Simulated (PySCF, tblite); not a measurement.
# C₆H₁₂GeO: geometry, infrared bands and NMR shifts

Aim: predict the infrared bands and NMR shifts of C₆H₁₂GeO (`CO[CH2][GeH]1[CH2]C=C[CH2]1`).

Programs: tblite 0.8.0 and PySCF 2.14.0, with density-fitted response routines of our own. Each step states its level of theory. These are calculated values for one molecule in the gas phase, unless marked as measured. Atoms count from 0, in the outputs and in this text.

## 1. Starting geometry

20 atoms, charge 0, multiplicity 1; geometry from: force field or distance geometry start.

Bonds of the start (Å): C0–O1 1.40, O1–C2 1.40, C2–Ge3 1.94, Ge3–C4 1.94, C4–C5 1.49, C5–C6 1.35, C6–C7 1.49, C7–Ge3 1.94, C0–H8 1.11, C0–H9 1.11, C0–H10 1.12, C2–H11 1.12, C2–H12 1.11, Ge3–H13 1.54, C4–H14 1.11, C4–H15 1.11, C5–H16 1.09, C6–H17 1.08, C7–H18 1.10, C7–H19 1.11.

## 2. Optimising the geometry with GFN2-xTB

Job settings and geometry (Å):

```
{"job": {"kind": "relax", "xc": "GFN2-xTB", "basis": "xTB"}, "charge": 0, "multiplicity": 1}
C     -2.867400     0.005800     1.436700
O     -1.536800    -0.004100     1.004600
C     -1.475500     0.136400    -0.383400
Ge     0.372700     0.122100    -0.965800
C      1.298900    -1.413600    -0.225900
C      2.283200    -0.832500     0.727600
C      2.351200     0.503400     0.869800
C      1.435800     1.365000     0.069300
H     -3.358600     0.975200     1.193200
H     -2.904800    -0.110000     2.544800
H     -3.451500    -0.839500     0.994900
H     -1.925800     1.110300    -0.700300
H     -2.011900    -0.698400    -0.887100
H      0.570300     0.269400    -2.489500
H      1.823900    -1.951800    -1.039000
H      0.587700    -2.078900     0.309300
H      2.947600    -1.476900     1.302800
H      3.058800     0.943900     1.561100
H      2.012500     2.020000    -0.606900
H      0.784500     1.964800     0.738400
```

Command:

```console
$ OMP_NUM_THREADS=1 python probes_run.py task.json out
```

This one command runs all jobs of the session in turn.

Standard output:

```text
step      E/eV     max force
  0    -677.16398    1.445
  1    -677.25899    1.245
  2    -677.29896    0.517
  3    -677.32634    0.469
  4    -677.38171    0.402
  5    -677.40405    0.357
  6    -677.42220    0.195
  7    -677.42820    0.151
  8    -677.43331    0.216
  9    -677.43738    0.198
 10    -677.44101    0.130
 11    -677.44380    0.108
 12    -677.44652    0.106
 13    -677.44917    0.114
 14    -677.45140    0.115
 15    -677.45301    0.086
 16    -677.45417    0.064
 17    -677.45501    0.069
 18    -677.45564    0.079
 19    -677.45612    0.070
 20    -677.45652    0.049
 21    -677.45684    0.054
 22    -677.45709    0.054
 23    -677.45732    0.051
 24    -677.45756    0.040
 25    -677.45783    0.045
 26    -677.45806    0.042
 27    -677.45822    0.039
 28    -677.45835    0.029
 29    -677.45845    0.023
 30    -677.45854    0.020
 31    -677.45860    0.020
 32    -677.45865    0.016
 33    -677.45870    0.022
 34    -677.45875    0.022
 35    -677.45881    0.020
 36    -677.45886    0.018
 37    -677.45890    0.016
 38    -677.45894    0.020
 39    -677.45900    0.019
 40    -677.45909    0.031
 41    -677.45922    0.036
 42    -677.45936    0.029
 43    -677.45948    0.030
 44    -677.45960    0.041
 45    -677.45975    0.043
 46    -677.45993    0.034
 47    -677.46008    0.029
 48    -677.46018    0.017
 49    -677.46024    0.021
 50    -677.46028    0.021
 51    -677.46031    0.013
 52    -677.46032    0.009
```

The steps of the relaxation: (not every step is listed)

```
step  energy from step 0 (eV)  largest force (eV/Å)
   0                   0.0000                1.4450
   1                  -0.0950                1.2448
   2                  -0.1350                0.5171
   3                  -0.1624                0.4685
   4                  -0.2177                0.4024
   5                  -0.2401                0.3573
   6                  -0.2582                0.1945
   7                  -0.2642                0.1514
   8                  -0.2693                0.2164
  11                  -0.2798                0.1076
  14                  -0.2874                0.1148
  17                  -0.2910                0.0686
  20                  -0.2925                0.0494
  23                  -0.2933                0.0510
  26                  -0.2941                0.0417
  29                  -0.2945                0.0226
  32                  -0.2947                0.0162
  35                  -0.2948                0.0204
  38                  -0.2950                0.0201
  41                  -0.2952                0.0360
  44                  -0.2956                0.0406
  47                  -0.2961                0.0293
  48                  -0.2962                0.0168
  49                  -0.2963                0.0212
  50                  -0.2963                0.0215
  51                  -0.2963                0.0132
  52                  -0.2963                0.0090
```

Distances of close pairs at the start and the end, largest changes first:

```
  bond  before (Å)  after (Å)  change (Å)
C2–Ge3       1.938      1.997      +0.059
Ge3–C7       1.936      1.988      +0.052
Ge3–C4       1.940      1.988      +0.048
 C0–H9       1.115      1.089      -0.026
 C5–C6       1.345      1.322      -0.023
C2–H11       1.119      1.097      -0.021
C0–H10       1.118      1.098      -0.021
C4–H15       1.111      1.091      -0.021
```

The next job starts from the end point, and lists it.

## 3. Harmonic vibrations with GFN2-xTB

Job settings and geometry (Å):

```
{"job": {"kind": "ir", "xc": "GFN2-xTB", "basis": "xTB"}, "charge": 0, "multiplicity": 1}
C     -2.831895     0.004362     1.454740
O     -1.556175     0.008511     0.873176
C     -1.575009     0.160846    -0.525465
Ge     0.368625     0.118470    -0.980940
C      1.309843    -1.448895    -0.200396
C      2.301039    -0.822037     0.733705
C      2.362562     0.491222     0.874908
C      1.442458     1.390454     0.105200
H     -3.357981     0.947353     1.257826
H     -2.692439    -0.116969     2.527582
H     -3.439710    -0.823766     1.067729
H     -2.053443     1.105802    -0.812784
H     -2.137351    -0.651277    -1.003757
H      0.544527     0.270981    -2.486532
H      1.819611    -2.072103    -0.936237
H      0.633478    -2.097319     0.357629
H      2.953294    -1.482506     1.289115
H      3.067078     0.956506     1.551206
H      2.014057     2.106424    -0.486505
H      0.822282     1.964619     0.794342
```

Standard output:

```text
mode    cm-1     km/mol
  1      31.9      0.11
  2      43.9      1.76
  3      78.2      3.80
  4     100.5      1.95
  5     154.4      2.36
  6     212.0      9.61
  7     227.4      1.83
  8     317.1      1.39
  9     347.4      0.00
 10     360.6     20.75
 11     530.7     15.29
 12     549.8     62.98
 13     592.9     24.34
 14     618.9      7.16
 15     653.2     40.84
 16     691.4    183.67
 17     735.6      5.58
 18     769.4     37.13
 19     782.2     30.76
 20     794.2     60.96
 21     906.3      0.04
 22     964.1      1.04
 23     974.4     21.81
 24    1009.1     14.70
 25    1083.7      0.52
 26    1098.3      5.14
 27    1107.3     93.12
 28    1127.6     12.26
 29    1136.9      0.15
 30    1151.4      0.81
 31    1179.1     24.45
 32    1195.5      0.00
 33    1222.6      4.94
 34    1251.2     15.74
 35    1320.3     12.83
 36    1407.3      1.98
 37    1430.2      3.68
 38    1436.4      6.00
 39    1469.5      4.17
 40    1475.2      3.37
 41    1492.3      2.12
 42    1713.7     21.88
 43    1853.6    522.12
 44    2847.0     70.54
 45    2881.1     40.01
 46    2891.4     55.07
 47    2914.9     66.90
 48    2950.4     64.25
 49    2951.8     10.13
 50    2970.8      2.18
 51    2973.2     55.84
 52    3023.0     21.11
 53    3044.9     26.89
 54    3060.6    116.90
```

The strongest bands and the atoms that carry them (share of the mass-weighted mode):

```
cm⁻¹  km/mol                         atoms
 550    63.0                      H13 78 %
 691   183.7  H13 35 %, H17 12 %, H16 12 %
1107    93.1     O1 54 %, C0 25 %, C2 17 %
1854   522.1                      H13 99 %
2847    70.5            H12 46 %, H11 45 %
2915    66.9             H8 50 %, H10 45 %
2950    64.2  H14 44 %, H15 29 %, H18 11 %
3061   116.9            H16 47 %, H17 45 %
```

## 4. Nuclear shieldings: PBE0/pcSseg-1

Settings changed since step 3:

```diff
@@ -1,2 +1,2 @@
-{"job": {"kind": "ir", "xc": "GFN2-xTB", "basis": "xTB"}, "charge": 0, "multiplicity": 1}
+{"job": {"kind": "nmr", "xc": "PBE0", "basis": "pcSseg-1"}, "charge": 0, "multiplicity": 1}
 C     -2.831895     0.004362     1.454740
```

With the program's defaults for keys left out, this is: GIAO PBE0/pcSseg-1 NMR shielding, non-relativistic, gas phase.

Standard output:

```text
coarse grid: 73344 points
cycle   1  E = -2387.0352707773  dE =  2.348e-01  |g| = 1.042e+00  |ddm| = 4.039e+00
cycle   2  E = -2386.9268482149  dE =  1.084e-01  |g| = 1.246e+00  |ddm| = 1.514e+00
cycle   3  E = -2387.1561868246  dE = -2.293e-01  |g| = 1.759e-01  |ddm| = 1.041e+00
cycle   4  E = -2387.1612112600  dE = -5.024e-03  |g| = 6.714e-02  |ddm| = 1.422e-01
cycle   5  E = -2387.1617841290  dE = -5.729e-04  |g| = 8.621e-03  |ddm| = 4.495e-02
cycle   6  E = -2387.1617991853  dE = -1.506e-05  |g| = 2.119e-03  |ddm| = 9.979e-03
cycle   7  E = -2387.1618001608  dE = -9.754e-07  |g| = 7.229e-04  |ddm| = 2.198e-03
final grid: 155960 points
cycle   8  E = -2387.1617732528  dE = -5.083e-08  |g| = 8.943e-04  |ddm| = 3.424e-03
cycle   9  E = -2387.1617731044  dE =  1.483e-07  |g| = 1.183e-03  |ddm| = 1.734e-03
cycle  10  E = -2387.1617734503  dE = -3.458e-07  |g| = 4.576e-05  |ddm| = 9.845e-04
cycle  11  E = -2387.1617734507  dE = -4.602e-10  |g| = 1.399e-05  |ddm| = 5.738e-05
converged SCF energy = -2387.1617734507

GIAO shielding tensors (ppm)
atom      isotropic    diamagn.    paramagn.     s11        s22        s33       span
  0 C      121.879     242.178    -120.299     90.222     90.746    184.669     94.447
  1 O      332.817     402.492     -69.675    318.187    329.398    350.866     32.679
  2 C      119.714     251.331    -131.618     83.376     98.552    177.213     93.837
  3 Ge    1381.357    2753.611   -1372.254   1256.535   1401.905   1485.631    229.095
  4 C      167.494     251.447     -83.953    153.681    159.091    189.711     36.030
  5 C       48.524     255.050    -206.526    -57.470     62.971    140.071    197.541
  6 C       48.555     255.074    -206.519    -57.415     63.006    140.075    197.490
  7 C      167.507     251.592     -84.084    153.674    159.116    189.732     36.058
  8 H       28.498      28.238       0.259     24.365     26.141     34.988     10.623
  9 H       27.836      28.890      -1.054     23.460     25.091     34.957     11.496
 10 H       28.494      28.278       0.215     24.361     26.138     34.983     10.623
 11 H       28.245      31.769      -3.524     24.335     27.549     32.851      8.516
 12 H       28.246      31.818      -3.572     24.333     27.553     32.852      8.518
 13 H       26.942      29.222      -2.281     20.769     20.995     39.061     18.291
 14 H       29.942      30.155      -0.213     24.660     27.094     38.073     13.413
 15 H       29.833      32.155      -2.322     24.629     28.210     36.659     12.030
 16 H       25.598      29.594      -3.996     22.920     26.576     27.300      4.380
 17 H       25.597      29.575      -3.977     22.918     26.580     27.295      4.377
 18 H       29.945      30.131      -0.186     24.661     27.099     38.075     13.414
 19 H       29.836      32.127      -2.291     24.628     28.217     36.663     12.035
```

Run time: 1.8 min. Hardware: 1 thread of Arm Neoverse N1, shared host; peak memory 0.97 GiB.

Shifts follow as δ = σ(reference) − σ, with reference shieldings (ppm) from runs at the same level and on the same kind of geometry: 1H TMS 31.72, 13C TMS 186.9, 17O H2O 336.1, 73Ge GeMe4 1331. The references are single molecules in the gas phase, so shifts against H2O, NH3, PH3, H3PO4 or CFCl3 are not on the usual liquid scales and can be off by tens of ppm. Atoms listed in one row are averaged.

```
      atoms                                                  environment  σ (ppm)  δ (ppm)
     C5, C6                                                    alkene CH     48.5    138.4
         C2                                   sp3 CH2 bonded to Ge and O    119.7     67.2
         C0                                    methyl carbon bonded to O    121.9     65.0
     C4, C7                                 allylic sp3 CH2 bonded to Ge    167.5     19.4
   H16, H17                                     hydrogen on an alkene CH    25.60     6.12
        H13  hydrogen on a germanium bonded to 3 C, in a 5-membered ring    26.94     4.78
   H11, H12                    hydrogen on an sp3 CH2 bonded to Ge and O    28.25     3.47
H8, H9, H10                      hydrogen on a methyl carbon bonded to O    28.28     3.44
   H15, H19                  hydrogen on an allylic sp3 CH2 bonded to Ge    29.83     1.88
   H14, H18                  hydrogen on an allylic sp3 CH2 bonded to Ge    29.94     1.77
         O1                                                 ether oxygen    332.8      3.3
        Ge3             germanium bonded to 3 C, H, in a 5-membered ring     1381      -50
```

The run also stored atomic charges by several schemes (e):

```
 atoms  Mulliken    IAO  Hirshfeld  ESP fit
    C0     -0.01  -0.20      -0.04    -0.24
    O1     -0.53  -0.39      -0.14    -0.15
    C2     -0.22  -0.29      -0.08    -0.22
   Ge3      0.69   0.77       0.37     0.28
C4, C7     -0.45  -0.51      -0.16    -0.12
C5, C6     -0.14  -0.15      -0.06    -0.20
```

Mayer bond orders: C0–O1 0.93, O1–C2 0.90, C2–Ge3 0.90, Ge3–C4 0.95, C4–C5 1.01, C5–C6 1.91, C6–C7 1.01, C7–Ge3 0.95.

Ring of atoms Ge3, C4, C5, C6, C7: NICS(0) -3.2, NICS(1) -3.4, NICS(1)zz -2.8 ppm (means of both faces).

Orbitals, density, ELF and potential are computed afterwards from the orbital file.

Frontier orbitals at PBE0/pcSseg-1, with the share of their density that lies nearest to each atom:

```
orbital  energy (eV)                                          lies on
   HOMO        -6.86                           C5, C6 about 34 % each
   LUMO         0.94  C5, C6 about 32 % each; H16, H17 about 8 % each
```

ELF in a plane through or near 7 of the atoms.

Ten even steps from '0' (0.00) to '9' (1.00):
```
0000000000000000000000000000
0000000000000000000000000000
0000000000000000000000000000
0000000000025300000000000000
0000000000289960000000000000
0000000001599980000014300000
0000002224599950000059970000
0000014658855300562089994000
0000024512731003886389993000
0000125755410006867648730000
0000125755410006867648730000
0000014523731003886389992000
0000014658855300562189994000
0000002224599950000059970000
0000000001599980000014300000
0000000000289960000000000000
0000000000025300000000000000
0000000000000000000000000000
0000000000000000000000000000
0000000000000000000000000000
```
The map spans 12.1 Å across and 9.4 Å up, centred on the molecule. Atoms in the plane (x, y in Å): O1 (1.6, 0.0), C5 (-2.3, 0.7), C6 (-2.3, -0.7), H8 (3.5, -0.9), H10 (3.5, 0.9), H15 (-0.7, 2.0), H19 (-0.7, -2.0).

log10 of the density (e/Å³) in the same plane.

Ten even steps from '0' (-4.0) to '9' (0.9):
```
0000000000000000000000000000
0000000000000000000000000000
0000000122232210000000000000
0000001233444432000000000000
0000012344566543100111110000
0000234556778653222334332000
0001245667788754344455543100
0002346788877655666678754200
0002356899876556787788764210
0002356888765557899888754210
0002356888765557899888754210
0002356899876556787788764210
0002346788877655666678754200
0001245667788754344455543100
0000234556778753222334331000
0000012344566543100111110000
0000001233444432000000000000
0000000122232210000000000000
0000000000000000000000000000
0000000000000000000000000000
```
The map spans 12.1 Å across and 9.4 Å up, centred on the molecule. Atoms in the plane (x, y in Å): O1 (1.6, 0.0), C5 (-2.3, 0.7), C6 (-2.3, -0.7), H8 (3.5, -0.9), H10 (3.5, 0.9), H15 (-0.7, 2.0), H19 (-0.7, -2.0).

On the surface of density 0.002 e/bohr³ the electrostatic potential runs from -1.36 V near O1 to 0.70 V near H9.

## 5. Results

```
                                                               quantity                                   value
                              strongest single infrared mode (GFN2-xTB)                   1854 cm⁻¹, 522 km/mol
                                           zero-point energy (GFN2-xTB)                          100.2 kcal/mol
13C shifts against TMS (PBE0/pcSseg-1, means over atoms taken as alike)             138.4, 67.2, 65.0, 19.4 ppm
 1H shifts against TMS (PBE0/pcSseg-1, means over atoms taken as alike)  6.12, 4.78, 3.47, 3.44, 1.88, 1.77 ppm
                                 17O shifts against H2O (PBE0/pcSseg-1)                                 3.3 ppm
                              73Ge shifts against GeMe4 (PBE0/pcSseg-1)                                 -50 ppm
                                  surface potential, least and greatest                      -1.36 V and 0.70 V
```

In words: The optimisation took 52 steps and gained 0.296 eV; among the close pairs (by a distance rule), C2–Ge3 changed most, from 1.938 to 1.997 Å. All 54 modes are real, so the xTB geometry is a minimum. The strongest single mode, at 1854 cm⁻¹, moves mainly H13. Unscaled tight-binding wavenumbers are off by several per cent, some by more. Its intensities can rank the bands wrongly. C5, C6 (mean) (alkene CH) lies farthest downfield among carbon, at 138.4 ppm; an sp2 carbon of a C=C bond. The most deshielded hydrogen is H16, H17 (mean) (hydrogen on an alkene CH), at 6.12 ppm: olefinic region. At PBE0/pcSseg-1: The widest tensor belongs to Ge3: span 229 ppm, with a paramagnetic part of -1372 ppm. Spin-orbit coupling is left out, which matters for shieldings and couplings at and beside the heavy atoms.
